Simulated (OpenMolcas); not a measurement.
# A workflow on F

Aim: a series of 9 runs (ROHF/def2-TZVP, CASSCF(7,4)/def2-TZVP, CASPT2(7,4)/def2-TZVP, CASPT2[IPEA 0](7,4)/def2-TZVP, SC-NEVPT2(7,4)/def2-TZVP, PC-NEVPT2(7,4)/def2-TZVP, MC-PDFT[tPBE](7,4)/def2-TZVP, MC-PDFT[ftPBE](7,4)/def2-TZVP, and more) of F. 

The results are computed with OpenMolcas 26.06.

**1. A single-point energy at ROHF/def2-TZVP (run 1)**

Input file geom.xyz:

```xyz
1

F      0.000000     0.000000     0.000000
```

Input file step1.input:

```
&GATEWAY
 BasLib = $CurrDir
 Coord = geom.xyz
 Basis = def2-TZVP
 Group = NoSym

&SEWARD

&SCF
 UHF
 Spin = 2
 PrOrbitals = 1 1

&RASSCF
 FileOrb = $Project.UnaOrb
 Spin = 2
 Nactel = 1 0 0
 Inactive = 4
 Ras2 = 1
 OutOrbitals = Canonical
 OrbListing = Few
```

The basis set def2-TZVP is read from a file made from the Basis Set Exchange's data (not shown).

The run is started by

```sh
$ export MOLCAS_MEM=1860
$ pymolcas step1.input > step1.log
```

Output:

```text
--- Start Module: gateway ---
[...]
--- Stop Module: gateway /rc=_RC_ALL_IS_WELL_ ---
[...]
      Basis functions           31
[...]
--- Start Module: scf ---
[...]
       Convergence after   9 Iterations
[...]
::    Total SCF energy                                -99.4117985004
[...]
      Total spin, S                                     0.5018373829
[...]
--- Stop Module: scf /rc=_RC_ALL_IS_WELL_ ---
[...]
--- Start Module: rasscf ---
[...]
      Number of active orbitals                  1
[...]
      Spin quantum number                      0.5
[...]
      Active orbitals                            1
[...]
      Number of CSFs                             1
[...]
      Number of root(s) required                 1
[...]
      Convergence after  6 iterations
[...]
      printout of CI-coefficients larger than  0.05 for root  1
      energy=     -99.407167
      conf/sym  1     Coeff  Weight
             1  u   1.00000 1.00000
      Natural orbitals and occupation numbers for root  1
      sym 1:   1.000000
      ************************************************************************************************************************
      *                                                    Final results                                                     *
[...]
::    RASSCF root number  1 Total energy:    -99.40716747
[...]
      Total electronic charge=    9.000000
      Total            charge=   -0.000000
[...]
      Dipole Moment (debye):
      Origin of the operator (angstrom)=    0.0000    0.0000    0.0000
                   X=  3.3967E-16               Y= -3.2337E-16               Z=  4.7668E-16           Total=  6.6870E-16
      Quadrupole Moment (debye*angstrom):
[...]
--- Stop Module: rasscf /rc=_RC_ALL_IS_WELL_ ---
[...]
```

Wall time 4.2 s (1 thread of AMD EPYC 7R43 (Zen 3), shared host); peak memory 0.37 GiB.

**2. The F atom: a single-point energy at CASSCF(7,4)/def2-TZVP (run 2)**

geom.xyz is that of step 1.

Input file step2.inp:

```
>>> EXPORT MOLCAS_PRINT=2

&GATEWAY
 BasLib=$CurrDir
 Coord=geom.xyz
 Basis=def2-TZVP
 Group=NoSym

&SEWARD

&RASSCF
 FileOrb=$CurrDir/step1.RasOrb
 Spin=2
 Nactel=7 0 0
 Inactive=1
 Ras2=4
 OrbListing=Few
```

The basis set def2-TZVP is read from a file made from the Basis Set Exchange's data (not shown).

Run the same way, it converges to -99.40717 Eh (log not shown).

Runs 3 to 5 aren't shown in full; the table further down has their settings and results.

**3. The F atom: a single-point energy at PC-NEVPT2(7,4)/def2-TZVP (run 6)**

geom.xyz is that of step 2.

Input file step6.input:

```
* F NEVPT2

&gateway
  baslib=$CurrDir
  coord=geom.xyz
  basis=def2-TZVP
  group=NoSym

&seward

&rasscf
  fileorb=$CurrDir/step2.RasOrb
  spin=2
  nactel=7 0 0
  inactive=1
  ras2=4
  orblisting=Few

&caspt2
  pc-nevpt2
  frozen=1
```

The basis set def2-TZVP is read from a file made from the Basis Set Exchange's data (not shown).

The run is started by

```sh
$ export MOLCAS_MEM=1860
$ pymolcas step6.input > step6.log
```

Output:

```text
--- Start Module: gateway ---
[...]
--- Stop Module: gateway /rc=_RC_ALL_IS_WELL_ ---
[...]
      Basis functions           31
[...]
--- Start Module: rasscf ---
[...]
      Number of active orbitals                  4
[...]
      Spin quantum number                      0.5
[...]
      Active orbitals                            4
[...]
      Number of CSFs                             4
[...]
      Number of root(s) required                 1
[...]
 ###    WARNING: Problems in orbital optimization.                           ###
 ###############################################################################
  Warning: In symmetry  1, orbital p=   2 has diagonal density matrix element D(p,p) close to two. (2 - D(p,p))=  4.440892E-16
[...]
 ###    WARNING: Problems in orbital optimization.                           ###
 ###############################################################################
  Warning: In symmetry  1, orbital p=   2 has diagonal density matrix element D(p,p) close to two. (2 - D(p,p))=  4.440892E-16
[...]
      Convergence after  4 iterations
[...]
      printout of CI-coefficients larger than  0.05 for root  1
      energy=     -99.407167
      conf/sym  1111     Coeff  Weight
             1  222u   1.00000 1.00000
      Natural orbitals and occupation numbers for root  1
      sym 1:   2.000000   2.000000   2.000000   1.000000
      ************************************************************************************************************************
      *                                                    Final results                                                     *
[...]
::    RASSCF root number  1 Total energy:    -99.40716747
[...]
      Total electronic charge=    9.000000
      Total            charge=   -0.000000
[...]
      Dipole Moment (debye):
      Origin of the operator (angstrom)=    0.0000    0.0000    0.0000
                   X=  3.3967E-16               Y= -3.2337E-16               Z=  4.7668E-16           Total=  6.6870E-16
      Quadrupole Moment (debye*angstrom):
[...]
--- Stop Module: rasscf /rc=_RC_ALL_IS_WELL_ ---
[...]
--- Start Module: caspt2 ---
[...]
 ###    WARNING: User changed nr of frozen orbitals.                         ###
 ###############################################################################
[...]
      E2 (Variational):          -0.1829186653
[...]
      E2 (Variational):          -0.1825489516
      Total energy:             -99.5897164179
[...]
      Reference weight:           0.97507
[...]
::    PC-NEVPT2 Root  1     Total energy:    -99.59008613
[...]
--- Stop Module: caspt2 /rc=_RC_ALL_IS_WELL_ ---
[...]
```

It took 3.3 s on 1 thread of AMD EPYC 7R43 (Zen 3), shared host; peak memory 0.37 GiB.

Runs 7 to 8 aren't shown in full; the table further down has their settings and results.

**4. The F atom: the energy at MRCI(7,4)/def2-TZVP (run 9)**

geom.xyz is that of step 3.

Input file step9.input:

```
* F MRCI
>>> EXPORT MOLCAS_PRINT=2

&GATEWAY
 BasLib=$CurrDir
 Coord=geom.xyz
 Basis=def2-TZVP
 Group=NoSym

&SEWARD

&RASSCF
 FileOrb=$CurrDir/step2.RasOrb
 Spin=2
 Nactel=7 0 0
 Inactive=1
 Ras2=4
 OrbListing=Few

&MOTRA
 LumOrb
 Frozen=1

&GUGA
 Electrons=7
 Spin=2
 Inactive=0
 Active=4
 CIAll=1

&MRCI
 SDCI
```

The basis set def2-TZVP is read from a file made from the Basis Set Exchange's data (not shown).

Run the same way, it converges to -99.61720 Eh (log not shown).

**5. Overview of the runs**

```
run                          level   active rule  inactive  energy (Eh)  dipole moment (D) of the reference  wall time
  1                 ROHF/def2-TZVP             –         –   -99.407167                                0.00      4.2 s
  2          CASSCF(7,4)/def2-TZVP  full valence         1   -99.407167                                0.00      2.9 s
  3          CASPT2(7,4)/def2-TZVP  full valence         1   -99.612812                                0.00      3.3 s
  4  CASPT2[IPEA 0](7,4)/def2-TZVP  full valence         1   -99.615223                                0.00      3.3 s
  5       SC-NEVPT2(7,4)/def2-TZVP  full valence         1   -99.589716                                0.00        3 s
  6       PC-NEVPT2(7,4)/def2-TZVP  full valence         1   -99.590086                                0.00      3.3 s
  7   MC-PDFT[tPBE](7,4)/def2-TZVP  full valence         1   -99.653978                                0.00      3.3 s
  8  MC-PDFT[ftPBE](7,4)/def2-TZVP  full valence         1   -99.684855                                0.00      3.3 s
  9            MRCI(7,4)/def2-TZVP  full valence         1   -99.617204                                0.00      3.3 s
```

**6. What came out**

```
                                     quantity         value
                  F atom, run 9: total energy  -99.61720 Eh
F atom, run 9: dipole moment (CASSCF density)        0.00 D
```

What this shows: Below the ROHF energy at the same shape and in the same basis (def2-TZVP): CASSCF(7,4) +0.0 mEh; CASPT2(7,4) -205.6 mEh; CASPT2[IPEA 0](7,4) -208.1 mEh; SC-NEVPT2(7,4) -182.5 mEh; PC-NEVPT2(7,4) -182.9 mEh; MRCI(7,4) -210.0 mEh. Active-space methods hold only the correlation inside their space unless a perturbation or CI step follows. All runs together took 30 s, the longest 4.2 s.
